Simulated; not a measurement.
# RbNdF4: one candidate of a structure search, part 2 of 2

The task: take a trial cell of RbNdF4 to zero force and stress.

DFT PBE, scalar-relativistic, plane waves, PAW; 4f electrons in the core of a trivalent norm-conserving potential. Earlier steps stand in the parts before.

### Step 4. Full relaxation

The end of the coarse run is made exact in the group found at a tolerance of 0.06 Å and reduced to its primitive cell.

input.yaml

```yaml
crystal:
  lattice:
    - [0.0, 3.4744550861, 3.4744550861]
    - [3.4744550861, 0.0, 3.4744550861]
    - [3.4744550861, 3.4744550861, 0.0]
  atoms:
    - { symbol: Rb, position: [0.0, 0.0, 0.0] }
    - { symbol: Nd, position: [0.75, 0.75, 0.75] }
    - { symbol: F, position: [0.3760882753, 0.3760882753, 0.8717351741] }
    - { symbol: F, position: [0.3760882753, 0.8717351741, 0.3760882753] }
    - { symbol: F, position: [0.8717351741, 0.3760882753, 0.3760882753] }
    - { symbol: F, position: [0.3760882753, 0.3760882753, 0.3760882753] }
basis:
  ecutwfc: 660
kpoints:
  mp_grid: { grid: [8, 8, 8] }
hamiltonian:
  xc: pbe
  pseudopotentials:
    kind: paw
    paw: { Nd: "pseudopotentials/pbe/nc/lanthanide_3plus/Nd.nc.paw" }
scf:
  occupations: { method: gaussian, width: 0.02 }
output:
  forces: true
  stress: true
  eigenvalues: true
  write_density: true
  write_potential: true
  elf: true
  volumetric_format: npy
relax:
  adjacent_minimum: "off"
  f_tol: 0.01
  max_steps: 80
  cell: { stress_tol: 0.05 }
```

Run with:

```console
dft run input.yaml --threads 1 --pin off --max-ram 2560MiB --backend cpu --events-out ev --progress --plain --runs-dir out
```

Log:

```text
Warning: RAYON_NUM_THREADS=1 ignored (pool sized by the plan → 1); use --threads N
Nd: read from a norm-conserving record beside PAW files; such a site has no one-centre terms, and under a hybrid no exact exchange with its core (scaled_semilocal), whatever hamiltonian.pseudopotentials.frozen_core_exchange says
Engine: dft, aarch64-unknown-linux-gnu
Pseudopotentials: kind: paw
Pseudopotential: Rb, paw, valence charge 9, recommended cutoff 420 eV (normal), Rb.paw
Pseudopotential: Nd, nc, valence charge 11, recommended cutoff 653.07327 eV (normal), <dir>
Pseudopotential: F, paw, valence charge 7, recommended cutoff 420 eV (normal), F.paw
Functional definition: PBE
  parameter kappa = 0.804
  parameter beta = 0.06672455060314922
  exchange = pbe_x(kappa = kappa, mu = beta*pi^2/3)
  correlation = pbe_c(beta = beta)
Crystal: 6 atoms, lattice volume = 83.886 Å³
Basis set: ecut = 660 eV, 3215 PW (Γ), exchange–correlation on 90×90×90 points (8 copies of the dense FFT grid, shifted against one another)
Bands: 30, of which v1, the nominal top of the filled ones, is band 24 counted from 1 (23 counted from 0)
Symmetry: 24 space group operations
Space group: F-43m (ITA 216), of the structure as read, at distance tolerance 4.4e-5 Å
k-points: 29 of 512 (time reversal used)
Non-local potential: Rb, projectors of the file, l = 0: 3, l = 1: 2, l = 2: 2
Non-local potential: Nd, projectors of the file, l = 0: 2, l = 1: 2, l = 2: 2, l = 3: 1
Non-local potential: F, projectors of the file, l = 0: 2, l = 1: 2, l = 2: 1
PAW form: soft (Blöchl's): semilocal exchange-correlation on the pseudo side does not see the compensation charge
PAW one-centre angular grid: Rb, 110 points (default); XC on 64 Gauss nodes
PAW one-centre angular grid: F, 110 points (default); XC on 64 Gauss nodes
Initial density: superposition of atomic densities (chi_scale 0.1, normalization cell, long waves kept (reshape's long-wave potential 0.00 eV rms))
Initial wavefunctions: pseudopotential atomic-orbital guess
Functional: x = pbe(κ = 0.804, μ = 0.2195149727645171), c = pbe(β = 0.06672455060314922)
SCF iter   1: F=—  HF=-7552.629381 eV  |F-HF|=—  |Δ(HF+E_count)|=         —  Δρ=3.72e-1  dr2=1.63e2  ethr=3.10e-3  ⟨swp⟩=7.2  Hψ=4352  notcnv=0
preconditioner: auto → Kerker (q_TF=auto, 2.486 Å⁻¹)  [metal: Δε(μ)=0.004 eV  Ē_g=11.440 eV  σ=0.020 eV  W_gap=0.12  n_scr=14 (ndim 8)  ℏωp=26.9 eV  f_vac=0.000  D(μ)=5.03/eV (n_scr^D=58)]
SCF iter   2: F=—  HF=-7543.004355 eV  |F-HF|=—  |Δ(HF+E_count)|=    9.63e0  Δρ=6.43e-2  dr2=1.60e0  ethr=3.10e-3  ⟨swp⟩=4.9  Hψ=2278  notcnv=0  defer=35
preconditioner: auto → none  [insulator: Δε(μ)=2.329 eV  Ē_g=13.037 eV  σ=0.020 eV  W_gap=1.00  n_scr=14 (ndim 8)  ℏωp=26.9 eV  f_vac=0.000  D(μ)=0.00/eV (n_scr^D=0)  ε∞_Penn≈5.3]
SCF iter   3: F=—  HF=-7542.449655 eV  |F-HF|=—  |Δ(HF+E_count)|=   5.55e-1  Δρ=2.96e-2  dr2=2.06e-1  ethr=3.10e-3  ⟨swp⟩=3.1  Hψ=1769  notcnv=0  defer=34
SCF iter   4: F=—  HF=-7542.432929 eV  |F-HF|=—  |Δ(HF+E_count)|=   1.67e-2  Δρ=8.27e-3  dr2=4.59e-2  ethr=4.30e-4  ⟨swp⟩=2.8  Hψ=1535  notcnv=0  defer=34
SCF iter   5: F=—  HF=-7542.430194 eV  |F-HF|=—  |Δ(HF+E_count)|=   2.73e-3  Δρ=4.07e-3  dr2=2.09e-2  ethr=9.55e-5  ⟨swp⟩=2.1  Hψ=1046  notcnv=0  defer=32
SCF iter   6: F=—  HF=-7542.426289 eV  |F-HF|=—  |Δ(HF+E_count)|=   3.90e-3  Δρ=2.32e-3  dr2=6.75e-3  ethr=4.35e-5  ⟨swp⟩=2.1  Hψ=1012  notcnv=0  defer=30
SCF iter   7: F=—  HF=-7542.424556 eV  |F-HF|=—  |Δ(HF+E_count)|=   1.73e-3  Δρ=7.38e-4  dr2=6.07e-4  ethr=1.41e-5  ⟨swp⟩=2.1  Hψ=1373  notcnv=0  defer=30
SCF iter   8: F=—  HF=-7542.424357 eV  |F-HF|=—  |Δ(HF+E_count)|=   1.99e-4  Δρ=7.95e-5  dr2=1.10e-5  ethr=1.26e-6  ⟨swp⟩=2.3  Hψ=1437  notcnv=0  defer=30
SCF iter   9: F=—  HF=-7542.424446 eV  |F-HF|=—  |Δ(HF+E_count)|=   8.90e-5  Δρ=6.86e-5  dr2=5.52e-6  ethr=2.29e-8  ⟨swp⟩=2.0  Hψ=1508  notcnv=0  defer=30
SCF iter  10: F=—  HF=-7542.424445 eV  |F-HF|=—  |Δ(HF+E_count)|=   1.38e-6  Δρ=2.62e-5  dr2=8.26e-7  ethr=1.15e-8  ⟨swp⟩=1.4  Hψ=973  notcnv=0  defer=30
SCF iter  11: F=-7542.424444 eV  HF=-7542.424444 eV  |F-HF|=2.33e-8  |Δ(HF+E_count)|=   2.17e-7  Δρ=4.77e-6  dr2=2.59e-8  ethr=2.08e-10  ⟨swp⟩=16.1  Hψ=7922  notcnv=0
SCF 1 converged in 11 iterations: F = -7542.424444 eV  dr2 = 2.59e-8
relax step   1: F+E_penalty+E_count = -7542.42444434 eV  Δ(F+E_penalty+E_count) = +0.000e0 eV  max|allowed force component| = 4.493e-3 eV/Å  Δτ_max = 0.0000 Å  P = -0.197 GPa  Ω = 83.886 Å³  (11 SCF iters, dr2 threshold 1.00e-7 eV, accepted)
Crystal: 6 atoms, lattice volume = 83.489 Å³
Initial density: handed on by an earlier stage of this run
Initial wavefunctions: those handed on with the density
iter 1 solved again at ethr=7.96e-7 eV; its pass at ethr=3.10e-3 eV (dr2=3.82e-4 eV) is discarded
SCF iter   1: F=—  HF=-7542.424525 eV  |F-HF|=—  |Δ(HF+E_count)|=         —  Δρ=5.46e-4  dr2=3.89e-4  ethr=7.96e-7  ⟨swp⟩=2.0  Hψ=4243  notcnv=0
preconditioner: auto → none  [insulator: Δε(μ)=2.069 eV  Ē_g=13.556 eV  σ=0.020 eV  W_gap=1.00  n_scr=14 (ndim 8)  ℏωp=27.6 eV  f_vac=0.000  D(μ)=0.00/eV (n_scr^D=0)  ε∞_Penn≈5.1]
SCF iter   2: F=—  HF=-7542.424418 eV  |F-HF|=—  |Δ(HF+E_count)|=   1.07e-4  Δρ=1.85e-4  dr2=1.23e-5  ethr=7.96e-7  ⟨swp⟩=2.9  Hψ=1635  notcnv=0
SCF iter   3: F=—  HF=-7542.424503 eV  |F-HF|=—  |Δ(HF+E_count)|=   8.55e-5  Δρ=6.38e-5  dr2=1.45e-6  ethr=2.56e-8  ⟨swp⟩=2.1  Hψ=1408  notcnv=0
iter 4 did not close the SCF: its close was put off for the readings that it lacked (scf_convergence_deferred on its scf_iter line)
SCF iter   4: F=-7542.424503 eV  HF=-7542.424503 eV  |F-HF|=2.87e-8  |Δ(HF+E_count)|=   5.17e-8  Δρ=1.05e-5  dr2=1.98e-8  ethr=3.02e-9  ⟨swp⟩=2.7  Hψ=1734  notcnv=0
iter 5 did not close the SCF: its close was put off for the readings that it lacked (scf_convergence_deferred on its scf_iter line)
SCF iter   5: F=-7542.424503 eV  HF=-7542.424503 eV  |F-HF|=1.42e-9  |Δ(HF+E_count)|=   2.96e-8  Δρ=2.83e-6  dr2=2.83e-9  ethr=4.13e-11  ⟨swp⟩=2.6  Hψ=1682  notcnv=0
SCF iter   6: F=-7542.424503 eV  HF=-7542.424503 eV  |F-HF|=1.82e-12  |Δ(HF+E_count)|=   2.41e-9  Δρ=1.56e-7  dr2=1.59e-11  ethr=5.89e-12  ⟨swp⟩=5.7  Hψ=5809  notcnv=0
SCF 2 converged in 6 iterations: F = -7542.424503 eV  dr2 = 1.59e-11
relax step   2: F+E_penalty+E_count = -7542.42450325 eV  Δ(F+E_penalty+E_count) = -5.891e-5 eV  max|allowed force component| = 6.047e-3 eV/Å  Δτ_max = 0.0011 Å  P = +0.161 GPa  Ω = 83.489 Å³  energy of the carried Pulay correction = +1.796e-5 eV  (6 SCF iters, accepted)
Crystal: 6 atoms, lattice volume = 83.668 Å³
iter 1 solved again at ethr=1.68e-7 eV; its pass at ethr=3.10e-3 eV (dr2=8.04e-5 eV) is discarded
SCF iter   1: F=—  HF=-7542.424539 eV  |F-HF|=—  |Δ(HF+E_count)|=         —  Δρ=2.57e-4  dr2=8.32e-5  ethr=1.68e-7  ⟨swp⟩=2.0  Hψ=4165  notcnv=0
preconditioner: auto → none  [insulator: Δε(μ)=2.092 eV  Ē_g=13.560 eV  σ=0.020 eV  W_gap=1.00  n_scr=14 (ndim 8)  ℏωp=27.5 eV  f_vac=0.000  D(μ)=0.00/eV (n_scr^D=0)  ε∞_Penn≈5.1]
SCF iter   2: F=—  HF=-7542.424520 eV  |F-HF|=—  |Δ(HF+E_count)|=   1.92e-5  Δρ=8.85e-5  dr2=2.66e-6  ethr=1.68e-7  ⟨swp⟩=2.8  Hψ=1566  notcnv=0
SCF iter   3: F=—  HF=-7542.424597 eV  |F-HF|=—  |Δ(HF+E_count)|=   7.72e-5  Δρ=3.13e-5  dr2=3.11e-7  ethr=5.55e-9  ⟨swp⟩=2.0  Hψ=1417  notcnv=0
iter 4 did not close the SCF: its close was put off for the readings that it lacked (scf_convergence_deferred on its scf_iter line)
SCF iter   4: F=-7542.424597 eV  HF=-7542.424597 eV  |F-HF|=6.70e-9  |Δ(HF+E_count)|=   2.15e-9  Δρ=5.39e-6  dr2=4.79e-9  ethr=6.48e-10  ⟨swp⟩=2.8  Hψ=1718  notcnv=0
iter 5 did not close the SCF: its close was put off for the readings that it lacked (scf_convergence_deferred on its scf_iter line)
SCF iter   5: F=-7542.424597 eV  HF=-7542.424597 eV  |F-HF|=3.13e-10  |Δ(HF+E_count)|=   6.97e-9  Δρ=1.36e-6  dr2=5.90e-10  ethr=9.98e-12  ⟨swp⟩=2.7  Hψ=1705  notcnv=0
SCF iter   6: F=-7542.424597 eV  HF=-7542.424597 eV  |F-HF|=2.73e-12  |Δ(HF+E_count)|=  5.07e-10  Δρ=7.55e-8  dr2=3.73e-12  ethr=1.23e-12  ⟨swp⟩=5.1  Hψ=5481  notcnv=0
SCF 3 converged in 6 iterations: F = -7542.424597 eV  dr2 = 3.73e-12
relax step   3: F+E_penalty+E_count = -7542.42459723 eV  Δ(F+E_penalty+E_count) = -9.398e-5 eV  max|allowed force component| = 1.485e-4 eV/Å  Δτ_max = 0.0006 Å  P = -0.001 GPa  Ω = 83.668 Å³  energy of the carried Pulay correction = +9.848e-6 eV  (6 SCF iters, accepted)
Initial wavefunctions: pseudopotential atomic-orbital guess (no wavefunctions were taken with the density)
iter 1 solved again at ethr=9.89e-7 eV; its pass at ethr=3.10e-3 eV (dr2=4.74e-4 eV) is discarded
SCF iter   1: F=—  HF=-7542.424515 eV  |F-HF|=—  |Δ(HF+E_count)|=         —  Δρ=2.50e-6  dr2=1.36e-9  ethr=9.89e-7  ⟨swp⟩=3.7  Hψ=6870  notcnv=0
eigensolver tolerance schedule: the retry pair's looser diagonalisation over-reported the residual by 349029.59 of it (diagonalisation noise at an unbounded share of the residual, at the tolerance the schedule requests for it); recorded, not acted on — ethr = c·dr2/N_el stays at c = 1.0e-1
preconditioner: auto → none  [insulator: Δε(μ)=2.084 eV  Ē_g=13.554 eV  σ=0.020 eV  W_gap=1.00  n_scr=14 (ndim 8)  ℏωp=27.5 eV  f_vac=0.000  D(μ)=0.00/eV (n_scr^D=0)  ε∞_Penn≈5.1]
SCF iter   2: F=—  HF=-7542.424588 eV  |F-HF|=—  |Δ(HF+E_count)|=   7.25e-5  Δρ=1.30e-6  dr2=4.74e-10  ethr=2.83e-12  ⟨swp⟩=5.0  Hψ=3236  notcnv=0
SCF iter   3: F=—  HF=-7542.424588 eV  |F-HF|=—  |Δ(HF+E_count)|=  5.37e-11  Δρ=8.65e-7  dr2=1.55e-10  ethr=1.00e-12  ⟨swp⟩=1.0  Hψ=870  notcnv=0
iter 4 did not close the SCF: its close was put off for the readings that it lacked (scf_convergence_deferred on its scf_iter line)
SCF iter   4: F=-7542.424588 eV  HF=-7542.424588 eV  |F-HF|=3.64e-12  |Δ(HF+E_count)|=  1.25e-10  Δρ=2.87e-7  dr2=2.07e-11  ethr=1.00e-12  ⟨swp⟩=1.0  Hψ=870  notcnv=0
iter 5 did not close the SCF: its close was put off for the readings that it lacked (scf_convergence_deferred on its scf_iter line)
SCF iter   5: F=-7542.424588 eV  HF=-7542.424588 eV  |F-HF|=5.46e-12  |Δ(HF+E_count)|=  1.18e-11  Δρ=3.62e-8  dr2=4.96e-13  ethr=1.00e-12  ⟨swp⟩=1.0  Hψ=870  notcnv=0
iter 6 did not close the SCF: its close was put off for the readings that it lacked (scf_convergence_deferred on its scf_iter line)
SCF iter   6: F=-7542.424588 eV  HF=-7542.424588 eV  |F-HF|=2.73e-12  |Δ(HF+E_count)|=  3.64e-12  Δρ=1.64e-8  dr2=6.03e-14  ethr=1.00e-12  ⟨swp⟩=1.0  Hψ=870  notcnv=0
iter 7 did not close the SCF: its close was put off for the readings that it lacked (scf_convergence_deferred on its scf_iter line)
SCF iter   7: F=-7542.424588 eV  HF=-7542.424588 eV  |F-HF|=3.64e-12  |Δ(HF+E_count)|=  3.64e-12  Δρ=7.05e-9  dr2=1.41e-14  ethr=1.00e-12  ⟨swp⟩=1.0  Hψ=870  notcnv=0
SCF iter   8: F=-7542.424588 eV  HF=-7542.424588 eV  |F-HF|=1.82e-12  |Δ(HF+E_count)|=    0.00e0  Δρ=4.54e-9  dr2=5.18e-15  ethr=1.00e-12  ⟨swp⟩=3.1  Hψ=3233  notcnv=0
SCF 4 converged in 8 iterations: F = -7542.424588 eV  dr2 = 5.18e-15
relax step   4: F+E_penalty+E_count = -7542.42458786 eV  Δ(F+E_penalty+E_count) = +9.366e-6 eV  max|allowed force component| = 1.484e-4 eV/Å  Δτ_max = 0.0000 Å  P = -0.001 GPa  Ω = 83.668 Å³  stress off target by 1.49e-3 GPa  SCF on the basis re-selected at this cell (its energy is not comparable with the rows above)  (8 SCF iters)
basis re-selected at this cell: Δ(F+E_penalty+E_count) = +9.366e-6 eV, ΔP = -0.000 GPa vs the last step (what re-selecting the basis moved, of the pressure what is left beyond the Pulay correction that the steps carried, after the strain that the cell walked since its last selection, with what the two solves' SCF thresholds leave and, on support functions, any second-order correction that the steps lacked; it is no measure of the basis error at this ecutwfc). This SCF's stress stands 1.49e-3 GPa from its target on what of the cell is left free (relax.cell.stress_tol is 5.00e-2 GPa) and its largest allowed force component is 1.48e-4 eV/Å (relax.f_tol is 1.00e-2 eV/Å): within both
SCF converged after 8 iterations
Free energy (F): -7542.424588 eV
Harris-Foulkes:  -7542.424588 eV  (|F-HF|=1.82e-12)
Internal energy: -7542.424588 eV  (E = F + TS)
E sigma→0 (E₀):  -7542.424588 eV
Fermi energy:    9.705420 eV
--- Per-component energies (eV) ---
  E_band       = -125.631246
  E_kinetic    = 1253.496763
  E_local      = -2750.709056  (includes V_loc(G=0)·N_el)
  E_nonlocal   = 519.804721
  E_hartree    = 939.248786
  E_xc         = -705.024504
  E_vxc        = -726.926493  (∫ρ·V_xc dr)
  E_paw        = -3419.080814  (= ΣΔE_a)
  E_vpaw       = -299.795965  (= ΣTr[D̂ρ^β])
  E_aug_tail   = 0.001213  (compensation charges beyond the density's cutoff)
  E_ewald      = -3380.161696
  E_smearing   = -0.000000  (= −TS)
  E_closure    = -0.000000  (closes the sum)
  Σ components = -7542.424588   (vs F -7542.424588, Δ=0.00e0)
--- Forces (eV/Å), atoms counted from 1 ---
  atom   1  Rb     0.00000000    -0.00000000    -0.00000000
  atom   2  Nd     0.00000000     0.00000000     0.00000000
  atom   3  F     -0.00014837    -0.00014837     0.00014837
  atom   4  F     -0.00014837     0.00014837    -0.00014837
  atom   5  F      0.00014837    -0.00014837    -0.00014837
  atom   6  F      0.00014837     0.00014837     0.00014837
  max |Σ_I F_I| component: 3.90e-17 eV/Å
--- Stress (GPa, compression-positive) ---
       -0.001486       0.000000      -0.000000
       -0.000000      -0.001486      -0.000000
       -0.000000       0.000000      -0.001486
  P = ⅓ Tr σ = -0.0015 GPa (-0.015 kbar)
--- Band table (eV; the first three rows and the last of 29) ---
  k-point 0: bands = ["-30.7732", "-18.3676", "-12.7816", "-11.8125", "-11.8125", "-11.8125", "-11.5285", "-11.5285", "-11.5285", "-2.6500", "-2.6500", "-2.6500", "4.5085", "4.7074", "4.7074", "5.0474", "5.0474", "5.0474", "7.4504", "7.4504", "7.4504", "8.6637", "8.6637", "8.6637", "11.8272", "11.8272", "11.8272", "12.4878", "12.5295", "12.5295"]
  k-point 1: bands = ["-30.7724", "-18.3715", "-12.7940", "-11.8622", "-11.8129", "-11.8129", "-11.5327", "-11.5327", "-11.4705", "-2.6415", "-2.6415", "-2.6022", "4.5897", "4.8173", "4.8173", "4.9713", "5.0757", "5.0757", "7.3311", "7.3311", "7.4526", "8.4673", "8.6421", "8.6421", "11.7419", "11.7419", "11.8101", "12.5574", "12.5574", "12.8622"]
  k-point 2: bands = ["-30.7706", "-18.3808", "-12.8353", "-11.9354", "-11.8129", "-11.8129", "-11.5438", "-11.5438", "-11.3618", "-2.6193", "-2.6193", "-2.5089", "4.6764", "5.0416", "5.0470", "5.0470", "5.2131", "5.2131", "7.0146", "7.0146", "7.4580", "7.9832", "8.5945", "8.5945", "11.5929", "11.6424", "11.6424", "12.4983", "12.4983", "13.6755"]
  k-point 28: bands = ["-30.7662", "-18.4009", "-12.7175", "-12.4815", "-11.9904", "-11.6824", "-11.4890", "-11.2913", "-11.2400", "-2.6378", "-2.4781", "-2.3816", "5.2213", "5.2951", "5.4246", "5.5641", "5.8504", "5.9900", "6.4512", "6.4760", "6.9269", "6.9835", "8.3024", "8.3147", "11.0178", "11.0268", "11.6176", "11.9242", "12.2078", "14.5836"]
--- Relaxed structure (3 steps of the walk, 3 accepted, 1 SCFs on fresh bases) ---
  F+E_penalty+E_count = -7542.42458786 eV   max|allowed force component| = 1.484e-4 eV/Å   (the final SCF, on the basis selected at the relaxed cell)
  cell:  # Å, volume = 83.6684 Å³
    - [4.7769112808396195e-36, 3.4714472100910436, 3.4714472100910436]
    - [3.4714472100910436, 6.528445417147475e-35, 3.4714472100910436]
    - [3.4714472100910436, 3.4714472100910436, 1.6878419858966642e-34]
  atoms:
    - { symbol: Rb, position: [-1.6902684369485627e-20, 6.501032449802787e-21, 1.430227138956515e-20] }
    - { symbol: Nd, position: [0.75, 0.75, 0.75] }
    - { symbol: F, position: [0.3760459990103607, 0.3760459990103607, 0.8718620029689184] }
    - { symbol: F, position: [0.3760459990103607, 0.8718620029689184, 0.37604599901036073] }
    - { symbol: F, position: [0.8718620029689184, 0.3760459990103607, 0.37604599901036073] }
    - { symbol: F, position: [0.3760459990103607, 0.3760459990103607, 0.3760459990103607] }
```

Wall time 55 s (1 thread of Arm Neoverse V2, shared host); peak memory 0.41 GiB.

Step by step:

```
step  energy from step 1 (eV/cell)  largest force component (eV/Å)  pressure (GPa)  volume (Å³)
   1                        0.0000                          0.0045           -0.20        83.89
   2                       -0.0001                          0.0060            0.16        83.49
   3                       -0.0002                          0.0001            0.00        83.67
   4                       -0.0001                          0.0001            0.00        83.67
```

Step 1 is the start. Step 4 repeats the geometry before it on a plane-wave basis chosen anew for that cell, so its energy need not be comparable with the rows above.

Lengths and angles in the start's conventional setting:

|  | before | after | change |
| --- | --- | --- | --- |
| a (Å) | 6.949 | 6.943 | -0.1 % |
| b (Å) | 6.949 | 6.943 | -0.1 % |
| c (Å) | 6.949 | 6.943 | -0.1 % |
| volume (Å³/atom) | 13.98 | 13.94 | -0.3 % |
| shortest distance (Å) | 2.435 | 2.434 | -0.1 % |
| space group (0.01 Å) | F-43m | F-43m | same |

The run keeps the 24 symmetry operations of the start, so it could not have lowered the symmetry.

The maps below are laid out on this run's own conventional cell (a, b, c = 6.943, 6.943, 6.943 Å).

Density in a lattice plane of the grid's cell (edges 6.94 and 6.94 Å, at 0.124 of the third edge), which holds F.

Ten even steps from ' ' (0.06 e/Å³) to '@' (10.71 e/Å³):
```
                ..::::                          
              ..**@@**::                        
              ..**@@**..                        
                ..::..                          
                                    ..          
    ..::..                                      
  ..**@@**..                                    
  ::**@@**..                                    
    ::::..                                      
                                                
                                        ..::::  
                                      ..**@@**::
                                      ..**@@**..
                                        ..::..  
            ..                                  
                            ..::..              
                          ..**@@**..            
                          ::**@@**..            
                            ::::..              
                                                
```
Columns run along the first of these edges and rows up along the second, over one cell in 24 and 20 even steps from the bottom left corner. Atoms in the plane (fractional): F at (0.12, 0.62), F at (0.62, 0.12), F at (0.38, 0.88), F at (0.88, 0.38).

ELF in the same plane.

Values, 12 rows by 12 columns:
```
0.75 0.43 0.03 0.56 0.77 0.79 0.53 0.04 0.04 0.05 0.04 0.57
0.09 0.03 0.02 0.50 0.80 0.77 0.62 0.04 0.32 0.66 0.37 0.04
0.16 0.56 0.49 0.02 0.50 0.56 0.16 0.06 0.66 0.84 0.66 0.05
0.62 0.76 0.80 0.49 0.02 0.03 0.09 0.04 0.36 0.66 0.32 0.04
0.52 0.78 0.76 0.56 0.03 0.43 0.75 0.57 0.04 0.06 0.04 0.04
0.02 0.52 0.62 0.16 0.09 0.75 0.85 0.75 0.09 0.16 0.62 0.53
0.53 0.04 0.04 0.05 0.04 0.57 0.75 0.43 0.03 0.56 0.77 0.79
0.62 0.04 0.32 0.66 0.37 0.04 0.09 0.03 0.02 0.50 0.80 0.77
0.16 0.06 0.66 0.84 0.66 0.05 0.16 0.56 0.49 0.02 0.50 0.56
0.09 0.04 0.36 0.66 0.32 0.04 0.62 0.76 0.80 0.49 0.02 0.03
0.75 0.57 0.04 0.06 0.04 0.04 0.52 0.78 0.76 0.56 0.03 0.43
0.85 0.75 0.09 0.16 0.62 0.53 0.02 0.52 0.62 0.16 0.09 0.75
```
Columns run along the first of these edges and rows up along the second, over one cell in 12 and 12 even steps from the bottom left corner. Atoms in the plane (fractional): F at (0.12, 0.62), F at (0.62, 0.12), F at (0.38, 0.88), F at (0.88, 0.38).

Both are smooth fields of the valence electrons: close to the nuclei they are not physical.

The highest ELF values outside the cores: 0.84 in the shell around F, 0.5 Å from F.

### Step 5. Results

The summary covers parts 1 to 2. Changes of volume or cell count from the first structure of part 1.

```
                                                              quantity                                                                      value
                                symmetry at the end (tolerance 0.02 Å)                                                space group F-43m (No. 216)
                                                     conventional cell  a = 6.943 Å, b = 6.943 Å, c = 6.943 Å, α = 90.00°, β = 90.00°, γ = 90.00°
                                                                volume                                                              13.94 Å³/atom
energy over the elements (uncorrected; H, N, O, F and Cl as molecules)                                                              -2.12 eV/atom
                                                       gap on the mesh                                                                    2.08 eV
```

The space group F-43m (No. 216) is kept, and the volume per atom shrinks by 21.6 % from the first guess. It lies below the elements, which doesn't yet make it stable: competing phases were not computed in this session. No finished test with a distortion of lower symmetry is shown, so the end may be a saddle point. Spin-orbit coupling is left out, which matters for the bands of Nd. The lanthanide's 4f electrons sit in the core of its potential, so it is trivalent by construction and shows no f bands or moments.
